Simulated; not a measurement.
# TaW5: what a guessed cell relaxes into, part 2 of 3

The task: take a trial cell of TaW5 to zero force and stress.

DFT PBE, scalar-relativistic, plane waves, PAW.

## 3. Coarse relaxation

input.yaml reads:

```yaml
crystal:
  lattice:
    - [2.89931262, 0.0, 0.0]
    - [-1.44965631, 2.51087838, 0.0]
    - [0.0, 0.0, 14.20367305]
  atoms:
    - { symbol: Ta, position: [0.0, 0.0, 0.5] }
    - { symbol: W, position: [0.66666667, 0.33333333, 0.66666667] }
    - { symbol: W, position: [0.33333333, 0.66666667, 0.33333333] }
    - { symbol: W, position: [0.66666667, 0.33333333, 0.16666667] }
    - { symbol: W, position: [0.0, 0.0, 0.0] }
    - { symbol: W, position: [0.33333333, 0.66666667, 0.83333333] }
basis:
  ecutwfc: 420
kpoints:
  mp_grid: { grid: [6, 6, 2] }
hamiltonian:
  xc: pbe
scf:
  occupations: { method: gaussian, width: 0.1 }
  lower_state_search: "off"
output:
  forces: true
  stress: true
  eigenvalues: true
relax:
  adjacent_minimum: "off"
  f_tol: 0.04
  max_steps: 70
  cell: { stress_tol: 0.4 }
```

Command:

```console
$ dft run input.yaml --threads 1 --pin off --max-ram 2560MiB --backend cpu --events-out ev --progress --plain --runs-dir out
```

What it wrote:

```text
Warning: RAYON_NUM_THREADS=1 ignored (pool sized by the plan → 1); use --threads N
Engine: dft, x86_64-unknown-linux-gnu
Pseudopotentials: kind: paw
Pseudopotential: Ta, paw, valence charge 13, recommended cutoff 420 eV (normal), Ta.paw
Pseudopotential: W, paw, valence charge 14, recommended cutoff 420 eV (normal), W.paw
Functional definition: PBE
  parameter kappa = 0.804
  parameter beta = 0.06672455060314922
  exchange = pbe_x(kappa = kappa, mu = beta*pi^2/3)
  correlation = pbe_c(beta = beta)
Crystal: 6 atoms, lattice volume = 103.400 Å³
Basis set: ecut = 420 eV, 2027 PW (Γ), exchange–correlation on 40×40×192 points (8 copies of the dense FFT grid, shifted against one another)
Bands: 50, of which v1, the nominal top of the filled ones, is band 42 counted from 1 (41 counted from 0)
Symmetry: 12 space group operations
Space group: P-3m1 (ITA 164), of the structure as read, at distance tolerance 4.7e-5 Å
k-points: 14 of 72
Non-local potential: Ta, projectors of the file, l = 0: 3, l = 1: 2, l = 2: 2, l = 3: 1
Non-local potential: W, projectors of the file, l = 0: 3, l = 1: 2, l = 2: 2, l = 3: 1
PAW form: soft (Blöchl's): semilocal exchange-correlation on the pseudo side does not see the compensation charge
PAW one-centre angular grid: Ta, 590 points (default); XC on 64 Gauss nodes
PAW one-centre angular grid: W, 590 points (default); XC on 64 Gauss nodes
Initial density: superposition of atomic densities (neutral atoms: chi_scale 0, normalization atom), corrected by the library's trained network
Initial wavefunctions: pseudopotential atomic-orbital guess
Functional: x = pbe(κ = 0.804, μ = 0.2195149727645171), c = pbe(β = 0.06672455060314922)
SCF iter   1: F=—  HF=-61853.491643 eV  |F-HF|=—  |Δ(HF+E_count)|=         —  Δρ=1.28e-2  dr2=4.82e0  ethr=1.77e-3  ⟨swp⟩=4.4  Hψ=2504  notcnv=0
preconditioner: auto → Kerker (q_TF=auto, 2.630 Å⁻¹)  [metal: Δε(μ)=0.008 eV  Ē_g=4.297 eV  σ=0.100 eV  W_gap=0.05  n_scr=28 (ndim 8)  ℏωp=21.6 eV  f_vac=0.000  D(μ)=9.40/eV (n_scr^D=108)]
SCF iter   2: F=—  HF=-61853.434190 eV  |F-HF|=—  |Δ(HF+E_count)|=   5.75e-2  Δρ=6.38e-3  dr2=1.16e0  ethr=1.77e-3  ⟨swp⟩=1.0  Hψ=812  notcnv=0  defer=1
SCF iter   3: F=—  HF=-61853.415575 eV  |F-HF|=—  |Δ(HF+E_count)|=   1.86e-2  Δρ=8.66e-4  dr2=1.39e-3  ethr=1.39e-3  ⟨swp⟩=1.0  Hψ=679  notcnv=0  defer=3
SCF iter   4: F=—  HF=-61853.415463 eV  |F-HF|=—  |Δ(HF+E_count)|=   1.12e-4  Δρ=1.58e-4  dr2=5.98e-5  ethr=1.68e-6  ⟨swp⟩=2.1  Hψ=825  notcnv=0  defer=3
SCF iter   5: F=—  HF=-61853.415416 eV  |F-HF|=—  |Δ(HF+E_count)|=   4.66e-5  Δρ=4.40e-5  dr2=2.68e-6  ethr=7.20e-8  ⟨swp⟩=1.9  Hψ=777  notcnv=0  defer=3
SCF iter   6: F=-61853.415416 eV  HF=-61853.415416 eV  |F-HF|=2.06e-8  |Δ(HF+E_count)|=   4.62e-7  Δρ=9.03e-6  dr2=7.48e-8  ethr=1.20e-10  ⟨swp⟩=8.1  Hψ=3214  notcnv=0
SCF 1 converged in 6 iterations: F = -61853.415416 eV  dr2 = 7.48e-8
relax step   1: F+E_penalty+E_count = -61853.41541556 eV  Δ(F+E_penalty+E_count) = +0.000e0 eV  max|allowed force component| = 8.593e-1 eV/Å  Δτ_max = 0.0000 Å  P = -6.712 GPa  Ω = 103.400 Å³  (6 SCF iters, dr2 threshold 1.00e-7 eV, accepted)
Crystal: 6 atoms, lattice volume = 93.552 Å³
Basis set: ecut = 420 eV, 1845 PW (Γ), exchange–correlation on 40×40×192 points (8 copies of the dense FFT grid, shifted against one another)
Initial density: handed on by an earlier stage of this run
Initial wavefunctions: those handed on with the density
SCF iter   1: F=—  HF=-61854.092860 eV  |F-HF|=—  |Δ(HF+E_count)|=         —  Δρ=4.77e-2  dr2=5.90e1  ethr=3.10e-3  ⟨swp⟩=11.5  Hψ=3084  notcnv=0
preconditioner: auto → Kerker (q_TF=auto, 2.674 Å⁻¹)  [metal: Δε(μ)=0.015 eV  Ē_g=4.840 eV  σ=0.100 eV  W_gap=0.09  n_scr=28 (ndim 8)  ℏωp=22.7 eV  f_vac=0.000  D(μ)=7.57/eV (n_scr^D=94)]
SCF iter   2: F=—  HF=-61853.343612 eV  |F-HF|=—  |Δ(HF+E_count)|=   7.49e-1  Δρ=2.33e-2  dr2=1.42e1  ethr=3.10e-3  ⟨swp⟩=1.4  Hψ=818  notcnv=0  defer=2
SCF iter   3: F=—  HF=-61853.070416 eV  |F-HF|=—  |Δ(HF+E_count)|=   2.73e-1  Δρ=4.59e-3  dr2=5.02e-1  ethr=3.10e-3  ⟨swp⟩=2.3  Hψ=830  notcnv=0  defer=2
SCF iter   4: F=—  HF=-61853.058829 eV  |F-HF|=—  |Δ(HF+E_count)|=   1.16e-2  Δρ=1.07e-3  dr2=5.25e-3  ethr=6.05e-4  ⟨swp⟩=1.4  Hψ=788  notcnv=0  defer=27
SCF iter   5: F=—  HF=-61853.058780 eV  |F-HF|=—  |Δ(HF+E_count)|=   4.89e-5  Δρ=2.69e-4  dr2=2.51e-4  ethr=6.32e-6  ⟨swp⟩=1.7  Hψ=749  notcnv=0  defer=27
SCF iter   6: F=—  HF=-61853.058785 eV  |F-HF|=—  |Δ(HF+E_count)|=   5.34e-6  Δρ=5.53e-5  dr2=5.71e-6  ethr=3.03e-7  ⟨swp⟩=1.7  Hψ=722  notcnv=0  defer=27
SCF iter   7: F=—  HF=-61853.058785 eV  |F-HF|=—  |Δ(HF+E_count)|=   1.93e-7  Δρ=1.19e-5  dr2=8.42e-7  ethr=7.23e-10  ⟨swp⟩=16.7  Hψ=3351  notcnv=0
SCF iter   8: F=-61853.058785 eV  HF=-61853.058785 eV  |F-HF|=6.77e-8  |Δ(HF+E_count)|=   2.72e-8  Δρ=2.81e-6  dr2=7.07e-8  ethr=7.23e-10  ⟨swp⟩=3.2  Hψ=1868  notcnv=0
SCF 2 converged in 8 iterations: F = -61853.058785 eV  dr2 = 7.07e-8
relax step   2: F+E_penalty+E_count = -61853.05878514 eV  Δ(F+E_penalty+E_count) = +3.566e-1 eV  max|allowed force component| = 1.444e0 eV/Å  Δτ_max = 0.1989 Å  P = +23.512 GPa  Ω = 93.552 Å³  energy of the carried Pulay correction = +3.888e-3 eV  (8 SCF iters, dr2 threshold 6.00e-7 eV, rejected (line search))
Crystal: 6 atoms, lattice volume = 100.711 Å³
Basis set: ecut = 420 eV, 1955 PW (Γ), exchange–correlation on 40×40×192 points (8 copies of the dense FFT grid, shifted against one another)
SCF iter   1: F=—  HF=-61854.383691 eV  |F-HF|=—  |Δ(HF+E_count)|=         —  Δρ=3.49e-2  dr2=3.79e1  ethr=3.10e-3  ⟨swp⟩=11.3  Hψ=3203  notcnv=0
preconditioner: auto → Kerker (q_TF=auto, 2.642 Å⁻¹)  [metal: Δε(μ)=0.032 eV  Ē_g=4.517 eV  σ=0.100 eV  W_gap=0.18  n_scr=28 (ndim 8)  ℏωp=21.9 eV  f_vac=0.000  D(μ)=5.25/eV (n_scr^D=54)]
SCF iter   2: F=—  HF=-61853.851369 eV  |F-HF|=—  |Δ(HF+E_count)|=   5.32e-1  Δρ=1.81e-2  dr2=1.11e1  ethr=3.10e-3  ⟨swp⟩=1.3  Hψ=816  notcnv=0
SCF iter   3: F=—  HF=-61853.641713 eV  |F-HF|=—  |Δ(HF+E_count)|=   2.10e-1  Δρ=3.36e-3  dr2=4.45e-2  ethr=3.10e-3  ⟨swp⟩=2.6  Hψ=819  notcnv=0
SCF iter   4: F=—  HF=-61853.639678 eV  |F-HF|=—  |Δ(HF+E_count)|=   2.03e-3  Δρ=7.83e-4  dr2=7.59e-3  ethr=5.36e-5  ⟨swp⟩=1.9  Hψ=859  notcnv=0  defer=20
SCF iter   5: F=—  HF=-61853.639471 eV  |F-HF|=—  |Δ(HF+E_count)|=   2.07e-4  Δρ=2.71e-4  dr2=4.26e-4  ethr=9.15e-6  ⟨swp⟩=1.0  Hψ=678  notcnv=0  defer=20
SCF iter   6: F=—  HF=-61853.639448 eV  |F-HF|=—  |Δ(HF+E_count)|=   2.36e-5  Δρ=7.89e-5  dr2=5.69e-5  ethr=5.14e-7  ⟨swp⟩=1.6  Hψ=700  notcnv=0  defer=20
SCF iter   7: F=—  HF=-61853.639454 eV  |F-HF|=—  |Δ(HF+E_count)|=   6.61e-6  Δρ=1.20e-5  dr2=4.19e-7  ethr=6.85e-8  ⟨swp⟩=1.9  Hψ=696  notcnv=0  defer=20
SCF iter   8: F=—  HF=-61853.639452 eV  |F-HF|=—  |Δ(HF+E_count)|=   2.66e-6  Δρ=2.60e-6  dr2=1.59e-8  ethr=5.05e-10  ⟨swp⟩=2.1  Hψ=936  notcnv=0  defer=20
SCF iter   9: F=-61853.639452 eV  HF=-61853.639452 eV  |F-HF|=4.00e-10  |Δ(HF+E_count)|=  7.86e-10  Δρ=3.51e-7  dr2=4.57e-10  ethr=4.63e-12  ⟨swp⟩=14.0  Hψ=2874  notcnv=0
SCF 3 converged in 9 iterations: F = -61853.639452 eV  dr2 = 4.57e-10
relax step   3: F+E_penalty+E_count = -61853.63945151 eV  Δ(F+E_penalty+E_count) = -2.240e-1 eV  max|allowed force component| = 1.653e-1 eV/Å  Δτ_max = 0.0970 Å  P = -0.370 GPa  Ω = 100.711 Å³  energy of the carried Pulay correction = +1.024e-3 eV  (9 SCF iters, accepted)
[... 11 lines left out ...]
relax step   4: F+E_penalty+E_count = -61853.77314009 eV  Δ(F+E_penalty+E_count) = -1.337e-1 eV  max|allowed force component| = 2.338e-1 eV/Å  Δτ_max = 0.0366 Å  P = +3.478 GPa  Ω = 99.417 Å³  energy of the carried Pulay correction = +1.527e-3 eV  (6 SCF iters, dr2 threshold 6.00e-7 eV, accepted)
[... 11 lines left out ...]
relax step   5: F+E_penalty+E_count = -61853.85692864 eV  Δ(F+E_penalty+E_count) = -8.379e-2 eV  max|allowed force component| = 1.006e0 eV/Å  Δτ_max = 0.0604 Å  P = +9.489 GPa  Ω = 98.066 Å³  energy of the carried Pulay correction = +2.059e-3 eV  (6 SCF iters, dr2 threshold 6.00e-7 eV, accepted)
[... 13 lines left out ...]
relax step   6: F+E_penalty+E_count = -61854.04032008 eV  Δ(F+E_penalty+E_count) = -1.834e-1 eV  max|allowed force component| = 3.108e-1 eV/Å  Δτ_max = 0.0630 Å  P = -0.315 GPa  Ω = 101.361 Å³  energy of the carried Pulay correction = +7.745e-4 eV  (8 SCF iters, dr2 threshold 6.00e-7 eV, accepted)
[... 11 lines left out ...]
relax step   7: F+E_penalty+E_count = -61854.05431148 eV  Δ(F+E_penalty+E_count) = -1.399e-2 eV  max|allowed force component| = 1.060e-1 eV/Å  Δτ_max = 0.0543 Å  P = +0.599 GPa  Ω = 100.817 Å³  energy of the carried Pulay correction = +9.836e-4 eV  (6 SCF iters, dr2 threshold 6.00e-7 eV, accepted)
[... 11 lines left out ...]
relax step   8: F+E_penalty+E_count = -61854.05629412 eV  Δ(F+E_penalty+E_count) = -1.983e-3 eV  max|allowed force component| = 1.845e-2 eV/Å  Δτ_max = 0.0133 Å  P = +0.014 GPa  Ω = 101.075 Å³  energy of the carried Pulay correction = +8.842e-4 eV  (6 SCF iters, dr2 threshold 6.00e-7 eV, accepted)
Basis set: ecut = 420 eV, 1939 PW (Γ), exchange–correlation on 48×48×180 points (8 copies of the dense FFT grid, shifted against one another)
Initial wavefunctions: pseudopotential atomic-orbital guess (no wavefunctions were taken with the density)
iter 1 solved again at ethr=5.60e-8 eV; its pass at ethr=3.10e-3 eV (dr2=4.65e-5 eV) is discarded
SCF iter   1: F=—  HF=-61854.056426 eV  |F-HF|=—  |Δ(HF+E_count)|=         —  Δρ=2.44e-4  dr2=4.39e-6  ethr=5.60e-8  ⟨swp⟩=3.4  Hψ=4269  notcnv=0
preconditioner: auto → Kerker (q_TF=auto, 2.640 Å⁻¹)  [metal: Δε(μ)=0.021 eV  Ē_g=4.586 eV  σ=0.100 eV  W_gap=0.12  n_scr=40 (ndim 8)  ℏωp=21.9 eV  f_vac=0.000  D(μ)=6.17/eV (n_scr^D=66)]
SCF iter   2: F=—  HF=-61854.056475 eV  |F-HF|=—  |Δ(HF+E_count)|=   4.89e-5  Δρ=1.27e-4  dr2=1.20e-6  ethr=5.29e-9  ⟨swp⟩=1.1  Hψ=702  notcnv=0
SCF iter   3: F=—  HF=-61854.056488 eV  |F-HF|=—  |Δ(HF+E_count)|=   1.34e-5  Δρ=4.15e-6  dr2=5.54e-9  ethr=1.45e-9  ⟨swp⟩=2.9  Hψ=1335  notcnv=0
iter 4 did not close the SCF: its close was put off for the readings that it lacked (scf_convergence_deferred on its scf_iter line)
SCF iter   4: F=-61854.056488 eV  HF=-61854.056488 eV  |F-HF|=5.09e-11  |Δ(HF+E_count)|=   2.38e-9  Δρ=3.92e-7  dr2=6.85e-11  ethr=6.68e-12  ⟨swp⟩=2.0  Hψ=972  notcnv=0
iter 5 did not close the SCF: its close was put off for the readings that it lacked (scf_convergence_deferred on its scf_iter line)
SCF iter   5: F=-61854.056488 eV  HF=-61854.056488 eV  |F-HF|=7.28e-12  |Δ(HF+E_count)|=  5.82e-11  Δρ=9.91e-8  dr2=5.74e-12  ethr=1.00e-12  ⟨swp⟩=1.0  Hψ=700  notcnv=0
iter 6 did not close the SCF: its close was put off for the readings that it lacked (scf_convergence_deferred on its scf_iter line)
SCF iter   6: F=-61854.056488 eV  HF=-61854.056488 eV  |F-HF|=2.91e-11  |Δ(HF+E_count)|=  1.46e-11  Δρ=1.72e-8  dr2=3.17e-13  ethr=1.00e-12  ⟨swp⟩=1.0  Hψ=700  notcnv=0
iter 7 did not close the SCF: its close was put off for the readings that it lacked (scf_convergence_deferred on its scf_iter line)
SCF iter   7: F=-61854.056488 eV  HF=-61854.056488 eV  |F-HF|=1.46e-11  |Δ(HF+E_count)|=  1.46e-11  Δρ=3.30e-9  dr2=1.69e-14  ethr=1.00e-12  ⟨swp⟩=1.0  Hψ=700  notcnv=0
SCF iter   8: F=-61854.056488 eV  HF=-61854.056488 eV  |F-HF|=4.37e-11  |Δ(HF+E_count)|=  2.91e-11  Δρ=8.37e-10  dr2=9.82e-16  ethr=1.00e-12  ⟨swp⟩=1.1  Hψ=1467  notcnv=0
SCF 9 converged in 8 iterations: F = -61854.056488 eV  dr2 = 9.82e-16
relax step   9: F+E_penalty+E_count = -61854.05648792 eV  Δ(F+E_penalty+E_count) = -1.938e-4 eV  max|allowed force component| = 1.836e-2 eV/Å  Δτ_max = 0.0000 Å  P = +0.010 GPa  Ω = 101.075 Å³  stress off target by 2.17e-2 GPa  SCF on the basis re-selected at this cell (its energy is not comparable with the rows above)  (8 SCF iters)
basis re-selected at this cell: Δ(F+E_penalty+E_count) = -1.938e-4 eV, ΔP = -0.003 GPa vs the last step (what re-selecting the basis moved, of the pressure what is left beyond the Pulay correction that the steps carried, after the strain that the cell walked since its last selection, with what the two solves' SCF thresholds leave and, on support functions, any second-order correction that the steps lacked; it is no measure of the basis error at this ecutwfc). The dense FFT grid was sized anew with the basis: this SCF ran on 24×24×90 points, the steps before it on 20×20×96, so part of this shift can come from that change (see relax.cell in the input reference). This SCF's stress stands 2.17e-2 GPa from its target on what of the cell is left free (relax.cell.stress_tol is 4.00e-1 GPa) and its largest allowed force component is 1.84e-2 eV/Å (relax.f_tol is 4.00e-2 eV/Å): within both
SCF converged after 8 iterations
Free energy (F): -61854.056488 eV
Harris-Foulkes:  -61854.056488 eV  (|F-HF|=4.37e-11)
Internal energy: -61854.025648 eV  (E = F + TS)
E sigma→0 (E₀):  -61854.041068 eV
Entropy (-TS):   -0.030840 eV (-5.140 meV/atom)
Fermi energy:    20.806980 eV
--- Per-component energies (eV) ---
  E_band       = -587.290202
  E_kinetic    = 2611.542807
  E_local      = -3841.759801  (includes V_loc(G=0)·N_el)
  E_nonlocal   = 19.567635
  E_hartree    = 1377.901460
  E_xc         = -1550.651207
  E_vxc        = -1394.778797  (∫ρ·V_xc dr)
  E_paw        = -51209.078575  (= ΣΔE_a)
  E_vpaw       = -737.664812  (= ΣTr[D̂ρ^β])
  E_aug_tail   = -0.000153  (compensation charges beyond the density's cutoff)
  E_ewald      = -9261.547814
  E_smearing   = -0.030840  (= −TS)
  E_closure    = 0.000000  (closes the sum)
  Σ components = -61854.056488   (vs F -61854.056488, Δ=0.00e0)
--- Forces (eV/Å), atoms counted from 1 ---
  atom   1  Ta    -0.00000000     0.00000000     0.00000000
  atom   2  W      0.00000000    -0.00000000     0.00516408
  atom   3  W      0.00000000     0.00000000    -0.00516408
  atom   4  W     -0.00000000     0.00000000     0.01835726
  atom   5  W      0.00000000    -0.00000000     0.00000000
  atom   6  W      0.00000000     0.00000000    -0.01835726
  max |Σ_I F_I| component: 4.05e-18 eV/Å
--- Stress (GPa, compression-positive) ---
        0.004859      -0.000000       0.000000
       -0.000000       0.004859       0.000000
       -0.000000       0.000000       0.021734
  P = ⅓ Tr σ = 0.0105 GPa (0.105 kbar)
--- Band table (eV; the first three rows and the last of 14) ---
  k-point 0: bands = ["-52.9998", "-52.8925", "-52.8729", "-52.7867", "-52.7810", "-46.7383", "-17.7907", "-17.5149", "-17.1929", "-17.0241", "-17.0241", "-16.9210", "-16.9210", "-16.8719", "-16.8719", "-16.7505", "-16.7505", "-16.7393", "-16.7313", "-16.7313", "-16.5456", "-13.2647", "-12.9176", "-12.9176", "11.8345", "13.1049", "13.2800", "15.2233", "15.2307", "15.4867", "19.2385", "19.2385", "19.3774", "19.3774", "19.8757", "19.8757", "20.0052", "20.0052", "20.1096", "20.1753", "20.1753", "20.3252", "20.5539", "20.7142", "20.7906", "20.7906", "21.8185", "22.5776", "22.5776", "22.6795"]
  k-point 1: bands = ["-52.9998", "-52.8926", "-52.8728", "-52.7869", "-52.7809", "-46.7383", "-17.7854", "-17.5333", "-17.1659", "-17.0240", "-17.0240", "-16.9213", "-16.9213", "-16.8714", "-16.8714", "-16.7667", "-16.7511", "-16.7511", "-16.7309", "-16.7309", "-16.5320", "-13.2647", "-12.9176", "-12.9176", "12.0991", "12.3044", "14.4072", "14.4833", "15.3144", "15.5271", "19.3398", "19.3398", "19.4297", "19.4297", "19.6824", "19.6824", "19.7482", "19.7482", "19.7554", "19.9976", "20.4092", "20.4092", "20.9558", "20.9558", "21.3175", "21.3969", "21.7541", "21.9528", "22.5883", "22.5883"]
  k-point 2: bands = ["-52.9853", "-52.8779", "-52.8621", "-52.7827", "-52.7784", "-46.7243", "-17.7163", "-17.5170", "-17.3038", "-17.1127", "-17.0999", "-17.0764", "-16.9981", "-16.9688", "-16.9058", "-16.8700", "-16.8297", "-16.7711", "-16.7443", "-16.6768", "-16.5663", "-13.2440", "-13.1093", "-12.9626", "12.7610", "13.8869", "14.0572", "15.8802", "16.0853", "16.3011", "18.4330", "18.4992", "18.6658", "18.8984", "19.1289", "19.2728", "19.5060", "19.5751", "19.8685", "20.1066", "20.1329", "20.5253", "20.9758", "21.2363", "21.3149", "21.3566", "21.5975", "21.9637", "22.1163", "22.1688"]
  k-point 13: bands = ["-52.9328", "-52.8177", "-52.8177", "-52.7775", "-52.7775", "-46.6750", "-17.5810", "-17.5810", "-17.5674", "-17.4212", "-17.4212", "-17.3907", "-17.2485", "-17.2485", "-17.1972", "-17.0711", "-16.8479", "-16.8479", "-16.8344", "-16.7725", "-16.7725", "-13.4360", "-13.4360", "-13.1742", "16.9664", "16.9968", "16.9968", "17.1687", "17.2297", "17.2297", "17.4602", "17.5043", "17.5043", "17.7131", "17.8810", "17.8810", "19.5329", "19.5481", "19.5481", "19.5710", "19.8831", "19.8831", "22.7264", "22.7264", "22.9292", "22.9610", "23.0283", "23.0283", "24.5470", "24.6267"]
--- Relaxed structure (8 steps of the walk, 7 accepted, 1 SCFs on fresh bases) ---
  F+E_penalty+E_count = -61854.05648792 eV   max|allowed force component| = 1.836e-2 eV/Å   (the final SCF, on the basis selected at the relaxed cell)
  cell:  # Å, volume = 101.0749 Å³
    - [2.9967018869407958, 9.834648161255518e-33, -1.1030285398842513e-17]
    - [-1.4983509434703979, 2.5952199616594913, 5.51514269942126e-18]
    - [-5.403714192409092e-17, 6.216740596278113e-33, 12.996480065250184]
  atoms:
    - { symbol: Ta, position: [0.0, 8.049865609638572e-35, 0.5] }
    - { symbol: W, position: [0.6666666666666666, 0.3333333333333333, 0.6729924398999094] }
    - { symbol: W, position: [0.3333333333333333, 0.6666666666666666, 0.3270075601000904] }
    - { symbol: W, position: [0.6666666666666666, 0.3333333333333333, 0.1656317178487043] }
    - { symbol: W, position: [1.469787862085646e-34, 1.4242069924745183e-34, 8.142135581738635e-20] }
    - { symbol: W, position: [0.3333333333333333, 0.6666666666666666, 0.8343682821512955] }
```

It took 78 s on 1 thread of Intel Xeon at 2.50GHz (Skylake/Cascade Lake), shared host; peak memory 0.43 GiB.

Step by step:

| step | energy from step 1 (eV/cell) | largest force component (eV/Å) | pressure (GPa) | volume (Å³) |
| --- | --- | --- | --- | --- |
| 1 | 0.0000 | 0.8593 | -6.71 | 103.40 |
| 2 | 0.3566 | 1.4443 | 23.51 | 93.55 |
| 3 | -0.2240 | 0.1653 | -0.37 | 100.71 |
| 4 | -0.3577 | 0.2338 | 3.48 | 99.42 |
| 5 | -0.4415 | 1.0063 | 9.49 | 98.07 |
| 6 | -0.6249 | 0.3108 | -0.32 | 101.36 |
| 7 | -0.6389 | 0.1060 | 0.60 | 100.82 |
| 8 | -0.6409 | 0.0185 | 0.01 | 101.07 |
| 9 | -0.6411 | 0.0184 | 0.01 | 101.07 |

Step 1 is the start. Step 9 repeats the geometry before it on a plane-wave basis chosen anew for that cell, so its energy need not be comparable with the rows above. Step 2 was tried and not accepted.

|  | before | after | change |
| --- | --- | --- | --- |
| a (Å) | 2.899 | 2.997 | +3.4 % |
| b (Å) | 2.899 | 2.997 | +3.4 % |
| c (Å) | 14.204 | 12.996 | -8.5 % |
| volume (Å³/atom) | 17.23 | 16.85 | -2.2 % |
| shortest distance (Å) | 2.899 | 2.719 | -6.2 % |
| space group (0.01 Å) | P-3m1 | P-3m1 | same |

The run keeps the 12 symmetry operations of the start, so it could not have lowered the symmetry.

(Part 2 of 3 ends here.)
